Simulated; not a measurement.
# Ta2CN: the cost of one run

Computed with an electronic-structure code (DFT PBE, scalar-relativistic, plane waves, PAW, unless a step's input says otherwise).

## (1) The starting structure

It takes space group P4/mmm (No. 123, tetragonal). Conventional cell: a = 3.676 Å, b = 3.676 Å, c = 3.920 Å, α = 90.00°, β = 90.00°, γ = 90.00°. Ta (site symmetry mmm) has 4 Ta at 2.60 Å and 4 C at 2.69 Å and 4 N at 2.69 Å in its first shell of neighbours. C (site symmetry 4/mmm) has 4 N at 2.60 Å and 8 Ta at 2.69 Å in its first shell of neighbours. Around N (site symmetry 4/mmm) lie 4 C at 2.60 Å and 8 Ta at 2.69 Å.

As a file:

```cif
data_structure
_symmetry_space_group_name_H-M 'P 1'
_symmetry_Int_Tables_number 1
_cell_length_a 3.6764
_cell_length_b 3.6764
_cell_length_c 3.9203
_cell_angle_alpha 90.000
_cell_angle_beta 90.000
_cell_angle_gamma 90.000
_cell_volume 52.99
loop_
_atom_site_label
_atom_site_type_symbol
_atom_site_fract_x
_atom_site_fract_y
_atom_site_fract_z
_atom_site_occupancy
Ta1 Ta 0.00000 0.50000 0.50000 1
Ta2 Ta 0.50000 0.00000 0.50000 1
C1 C 0.50000 0.50000 0.00000 1
N1 N 0.00000 0.00000 0.00000 1
```

A structure generator made this guess: species swapped into a database cell of GaCo2Ni (P4/mmm, No. 123), with N on the Ga sites, Ta on the Co sites and C on the Ni sites. The dimensions are guesses.

## (2) The guess as it stands, on a coarse mesh

input.yaml

```yaml
crystal:
  lattice:
    - [3.67638262, 0.0, 0.0]
    - [0.0, 3.67638262, 0.0]
    - [0.0, 0.0, 3.9202561]
  atoms:
    - { symbol: Ta, position: [0.0, 0.5, 0.5] }
    - { symbol: Ta, position: [0.5, 0.0, 0.5] }
    - { symbol: C, position: [0.5, 0.5, 0.0] }
    - { symbol: "N", position: [0.0, 0.0, 0.0] }
basis:
  ecutwfc: 420
kpoints:
  mp_grid: { grid: [6, 6, 4] }
hamiltonian:
  xc: pbe
scf:
  occupations: { method: gaussian, width: 0.1 }
  lower_state_search: "off"
output:
  forces: true
  stress: true
  eigenvalues: true
```

Run with:

```
> dft run input.yaml --threads 1 --pin off --max-ram 2560MiB --backend cpu --events-out ev --progress --plain --runs-dir out
```

What time and memory should one allow on 1 thread of AMD EPYC (Zen 3), shared host?

About 5.2 s, with a peak of 0.35 GiB.
